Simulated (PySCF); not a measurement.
**C5H8OSi: NMR shifts, electronic excitations and K edges in gas and solvents**

Aim: compute the NMR shifts, electronic excitations and K edges of C5H8OSi (`[SiH3]Cc1ccco1`), and see what a dielectric continuum does where one was used.

Programs: PySCF 2.14.0, with density-fitted response routines of our own. Each step states its level of theory. These are calculated values for one molecule, in the gas phase or a continuum, unless marked as measured. Atoms count from 0, in the outputs and in this text.

## 1. Starting geometry

15 atoms, charge 0, multiplicity 1; geometry from: GFN2-xTB.

Bonds of the start (Å): Si0–C1 1.91, C1–C2 1.48, C2–C3 1.36, C3–C4 1.42, C4–C5 1.36, C5–O6 1.35, O6–C2 1.35, Si0–H7 1.46, Si0–H8 1.46, Si0–H9 1.46, C1–H10 1.09, C1–H11 1.09, C3–H12 1.07, C4–H13 1.07, C5–H14 1.07.

## 2. Optimising the geometry at PBE0-D3(BJ)/def2-SVP

Job settings and geometry (Å):

```
{"job": {"xc": "PBE0", "basis": "def2-SVP", "d3": "d3bj", "grid": 1, "kind": "geom"}, "charge": 0, "multiplicity": 1}
Si    -2.308812     0.167146     0.522965
C     -1.057695    -0.826481    -0.531363
C      0.306346    -0.283751    -0.342728
C      1.343001    -0.683411     0.448709
C      2.379530     0.265026     0.258294
C      1.895876     1.172303    -0.627837
O      0.638976     0.851417    -0.995273
H     -1.944818     0.018190     1.932624
H     -2.251628     1.574396     0.132499
H     -3.645641    -0.378251     0.279746
H     -1.065960    -1.877985    -0.249208
H     -1.330526    -0.759597    -1.584984
H      1.369033    -1.548297     1.079543
H      3.345593     0.264592     0.720083
H      2.322311     2.052693    -1.064983
```

On the command line:

```
OMP_NUM_THREADS=1 python probes_run.py task.json out
```

The driver reads the jobs from task.json and runs them one after another.

What it wrote:

```text
step   0  E = -559.32282707  max force = 0.013216
step   1  E = -559.32544803  max force = 0.002781
step   2  E = -559.32551808  max force = 0.001383
step   3  E = -559.32553320  max force = 0.001367
step   4  E = -559.32554338  max force = 0.000536
step   5  E = -559.32553859  max force = 0.001839
step   6  E = -559.32555279  max force = 0.000466
step   7  E = -559.32555755  max force = 0.000223
optimisation converged
```

Wall time 5 min (1 thread, shared host).

Along the way:

```csv
step,energy from step 0 (eV),largest force component (eV/Å)
0,0.0000,0.6796
1,-0.0713,0.1430
2,-0.0732,0.0711
3,-0.0736,0.0703
4,-0.0739,0.0276
5,-0.0738,0.0946
6,-0.0742,0.0240
7,-0.0743,0.0115
```

Close pairs (by a distance rule), those that changed most:

```
  bond  before (Å)  after (Å)  change (Å)
Si0–H9       1.464      1.496      +0.032
Si0–H8       1.462      1.493      +0.031
Si0–H7       1.463      1.494      +0.031
C4–H13       1.071      1.088      +0.017
C3–H12       1.071      1.088      +0.017
C5–H14       1.071      1.087      +0.015
Si0–C1       1.914      1.901      -0.014
 C3–C4       1.418      1.431      +0.013
```

The end geometry stands in the next job.

```
                         at the end point                value
  point group (found at 0.08 Å tolerance)                   C1
rotational constants (GHz, main isotopes)  5.632, 1.270, 1.177
                        dipole moment (D)                 0.68
```

## 3. Nuclear shieldings: PBE0/pcSseg-1 in acetone

Job settings and geometry (Å):

```
{"job": {"kind": "nmr", "xc": "PBE0", "basis": "pcSseg-1", "solvent": "acetone", "pop": true}, "charge": 0, "multiplicity": 1}
Si    -2.363896     0.149479     0.553601
C     -1.055015    -0.819925    -0.425765
C      0.321727    -0.309361    -0.225224
C      1.381721    -0.729998     0.529607
C      2.422229     0.233481     0.335950
C      1.913711     1.163957    -0.517434
O      0.645250     0.843764    -0.856844
H     -2.076865     0.042787     2.015898
H     -2.352515     1.588052     0.155782
H     -3.719838    -0.420817     0.279530
H     -1.103339    -1.874387    -0.114777
H     -1.323538    -0.783204    -1.494950
H      1.413932    -1.624771     1.147340
H      3.418628     0.229376     0.772501
H      2.314771     2.070832    -0.961801
```

With the program's defaults for keys left out, this is: GIAO PBE0/pcSseg-1 NMR shielding, non-relativistic, IEF-PCM acetone.

What it wrote:

```text
coarse grid: 13104 points
cycle   1  E = -559.4633209866  dE =  1.009e+00  |g| = 4.593e-01  |ddm| = 3.563e+00
cycle   2  E = -559.4516401450  dE =  1.168e-02  |g| = 5.415e-01  |ddm| = 7.122e-01
cycle   3  E = -559.5087540689  dE = -5.711e-02  |g| = 7.200e-02  |ddm| = 3.530e-01
cycle   4  E = -559.5095291469  dE = -7.751e-04  |g| = 3.154e-02  |ddm| = 5.877e-02
cycle   5  E = -559.5097277386  dE = -1.986e-04  |g| = 8.596e-03  |ddm| = 2.713e-02
cycle   6  E = -559.5097421662  dE = -1.443e-05  |g| = 3.591e-03  |ddm| = 9.309e-03
cycle   7  E = -559.5097452970  dE = -3.131e-06  |g| = 4.588e-04  |ddm| = 3.105e-03
final grid: 122152 points
cycle   8  E = -559.5611622757  dE = -1.825e-05  |g| = 1.054e-02  |ddm| = 2.964e-02
cycle   9  E = -559.5611334100  dE =  2.887e-05  |g| = 1.652e-02  |ddm| = 1.624e-02
cycle  10  E = -559.5611833446  dE = -4.993e-05  |g| = 1.526e-03  |ddm| = 9.789e-03
cycle  11  E = -559.5611838745  dE = -5.299e-07  |g| = 1.995e-04  |ddm| = 1.308e-03
cycle  12  E = -559.5611838803  dE = -5.793e-09  |g| = 1.221e-04  |ddm| = 2.450e-04
cycle  13  E = -559.5611838841  dE = -3.759e-09  |g| = 1.894e-05  |ddm| = 1.070e-04
cycle  14  E = -559.5611838841  dE = -5.798e-11  |g| = 8.325e-06  |ddm| = 2.039e-05
converged SCF energy = -559.5611838841

GIAO shielding tensors (ppm)
atom      isotropic    diamagn.    paramagn.     s11        s22        s33       span
  0 Si     413.919     878.314    -464.395    379.537    400.660    461.561     82.024
  1 C      173.279     249.007     -75.728    159.015    165.257    195.565     36.550
  2 C       26.562     257.876    -231.314    -51.428     32.924     98.191    149.619
  3 C       74.520     253.707    -179.188     -5.786     74.876    154.469    160.255
  4 C       67.819     257.918    -190.099    -19.601     64.780    158.279    177.881
  5 C       39.128     251.192    -212.065    -38.273     49.261    106.395    144.668
  6 O       27.584     399.601    -372.017   -100.159    -51.812    234.724    334.883
  7 H       27.541      28.384      -0.843     24.156     26.268     32.201      8.045
  8 H       27.285      28.370      -1.085     23.456     26.595     31.803      8.347
  9 H       27.215      27.476      -0.261     24.353     24.542     32.751      8.398
 10 H       28.811      29.475      -0.664     23.860     27.902     34.671     10.812
 11 H       28.803      28.795       0.008     24.382     27.054     34.973     10.591
 12 H       24.925      32.887      -7.962     22.264     25.097     27.415      5.150
 13 H       24.609      30.572      -5.962     22.704     24.853     26.271      3.566
 14 H       23.765      29.416      -5.651     20.810     24.556     25.928      5.117
```

Wall time 83 s (1 thread, shared host).

The references, computed at this level on geometries of the same kind, shield at (ppm): 1H TMS 31.24, 13C TMS 185.4, 29Si TMS 351.8, 17O H2O 342.8. Their shielding less the atom's gives the shift. The references are single molecules in the same continuum, so shifts against H2O, NH3, PH3, H3PO4 or CFCl3 are not on the usual liquid scales and can be off by tens of ppm. Atoms listed in one row are averaged.

```csv
atoms,environment,σ (ppm),δ (ppm)
C2,substituted aromatic carbon next to the ring oxygen,26.6,158.9
C5,aromatic CH next to the ring oxygen,39.1,146.3
C4,aromatic CH,67.8,117.6
C3,aromatic CH,74.5,110.9
C1,"sp3 CH2 bonded to Si, on an aromatic ring",173.3,12.2
H14,hydrogen on an aromatic CH next to the ring oxygen,23.76,7.48
H13,hydrogen on an aromatic CH,24.61,6.63
H12,hydrogen on an aromatic CH,24.93,6.32
"H7, H8, H9",hydrogen on a silicon bonded to C,27.35,3.89
"H10, H11","hydrogen on an sp3 CH2 bonded to Si, on an aromatic ring",28.81,2.43
Si0,"silicon bonded to C, 3 H",413.9,-62.1
O6,aromatic ring oxygen,27.6,315.2
```

Charges from the same density, by scheme (e):

| atoms | Mulliken | IAO | Hirshfeld | ESP fit |
| --- | --- | --- | --- | --- |
| Si0 | 0.51 | 0.61 | 0.31 | 0.53 |
| C1 | -0.42 | -0.55 | -0.15 | -0.51 |
| C2 | 0.12 | 0.17 | 0.06 | 0.23 |
| C3 | -0.20 | -0.25 | -0.11 | -0.28 |
| C4 | -0.17 | -0.23 | -0.10 | -0.28 |
| C5 | 0.13 | -0.01 | -0.01 | -0.12 |
| O6 | -0.39 | -0.25 | -0.07 | -0.15 |

Mayer bond orders: Si0–C1 0.89, C1–C2 1.04, C2–C3 1.56, C3–C4 1.25, C4–C5 1.61, C5–O6 1.07, O6–C2 1.03.

Ring of atoms C2, C3, C4, C5, O6: NICS(0) -11.5, NICS(1) -10.0, NICS(1)zz -25.3 ppm (means of both faces).

## 4. Nuclear shieldings: PBE0/pcSseg-1 in benzene

The job, as its differences from that of step 3:

```diff
@@ -1,2 +1,2 @@
-{"job": {"kind": "nmr", "xc": "PBE0", "basis": "pcSseg-1", "solvent": "acetone", "pop": true}, "charge": 0, "multiplicity": 1}
+{"job": {"kind": "nmr", "xc": "PBE0", "basis": "pcSseg-1", "solvent": "benzene", "pop": false}, "charge": 0, "multiplicity": 1}
 Si    -2.363896     0.149479     0.553601
```

Method: GIAO PBE0/pcSseg-1 NMR shielding, non-relativistic, IEF-PCM benzene.

What it wrote:

```text
coarse grid: 13104 points
cycle   1  E = -559.4593296828  dE =  1.013e+00  |g| = 4.631e-01  |ddm| = 3.564e+00
cycle   2  E = -559.4460671534  dE =  1.326e-02  |g| = 5.523e-01  |ddm| = 7.458e-01
cycle   3  E = -559.5059567394  dE = -5.989e-02  |g| = 7.281e-02  |ddm| = 3.692e-01
cycle   4  E = -559.5067327548  dE = -7.760e-04  |g| = 3.258e-02  |ddm| = 6.002e-02
cycle   5  E = -559.5069415254  dE = -2.088e-04  |g| = 9.434e-03  |ddm| = 2.931e-02
cycle   6  E = -559.5069590642  dE = -1.754e-05  |g| = 4.008e-03  |ddm| = 1.092e-02
cycle   7  E = -559.5069630401  dE = -3.976e-06  |g| = 4.657e-04  |ddm| = 3.573e-03
final grid: 122152 points
cycle   8  E = -559.5584029736  dE = -1.786e-05  |g| = 1.063e-02  |ddm| = 2.927e-02
cycle   9  E = -559.5583717124  dE =  3.126e-05  |g| = 1.690e-02  |ddm| = 1.684e-02
cycle  10  E = -559.5584242449  dE = -5.253e-05  |g| = 1.713e-03  |ddm| = 1.050e-02
cycle  11  E = -559.5584249322  dE = -6.874e-07  |g| = 2.412e-04  |ddm| = 1.577e-03
cycle  12  E = -559.5584249416  dE = -9.359e-09  |g| = 1.331e-04  |ddm| = 2.845e-04
cycle  13  E = -559.5584249460  dE = -4.463e-09  |g| = 2.069e-05  |ddm| = 1.205e-04
cycle  14  E = -559.5584249461  dE = -6.435e-11  |g| = 1.071e-05  |ddm| = 2.433e-05
converged SCF energy = -559.5584249461

GIAO shielding tensors (ppm)
atom      isotropic    diamagn.    paramagn.     s11        s22        s33       span
  0 Si     414.609     878.383    -463.774    380.468    401.685    461.675     81.206
  1 C      172.998     249.032     -76.034    159.118    164.585    195.291     36.173
  2 C       27.610     257.678    -230.068    -49.887     33.972     98.744    148.631
  3 C       74.315     254.015    -179.700     -6.052     75.166    153.829    159.881
  4 C       67.911     257.887    -189.976    -19.188     65.134    157.786    176.975
  5 C       39.450     251.244    -211.795    -37.989     50.095    106.242    144.231
  6 O       26.193     399.329    -373.137   -102.840    -52.657    234.074    336.913
  7 H       27.511      28.355      -0.844     24.116     26.244     32.172      8.057
  8 H       27.222      28.298      -1.076     23.378     26.531     31.757      8.379
  9 H       27.233      27.505      -0.272     24.369     24.571     32.759      8.390
 10 H       29.002      29.737      -0.734     24.097     28.167     34.742     10.645
 11 H       28.882      28.975      -0.093     24.485     27.176     34.986     10.501
 12 H       25.069      32.993      -7.924     22.466     25.167     27.575      5.110
 13 H       24.749      30.572      -5.823     22.869     25.021     26.357      3.487
 14 H       23.888      29.556      -5.669     20.989     24.681     25.993      5.005
```

Run time: 80 s. Hardware: 1 thread, shared host.

Key values: δ C2 157.3, C5 145.4, C4 117.0, C3 110.6, H14 7.37, H13 6.51 ppm.

[end of part 1 of 2]
